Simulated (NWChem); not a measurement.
System: C3H5F; SMILES C=C(C)F

Program: NWChem. Pople sets run with spherical d functions. STO-3G and 3-21G are far too small for this property and stand as cheap habits. Coordinates come from a PBE-D3(BJ)/def2-SVP optimisation. Field at 589 nm.

```csv
level,isotropic polarisability (bohr³),anisotropy (bohr³),relative time
B3LYP/STO-3G,18.1,17.1,1
B3LYP/6-31G*,33.0,23.4,4
B3LYP/def2-SVP,34.6,23.0,5
B3LYP/def2-SVPD,42.1,20.0,10
B3LYP/aug-cc-pVDZ,43.2,20.2,30
```

Times are rough ratios from one shared machine.
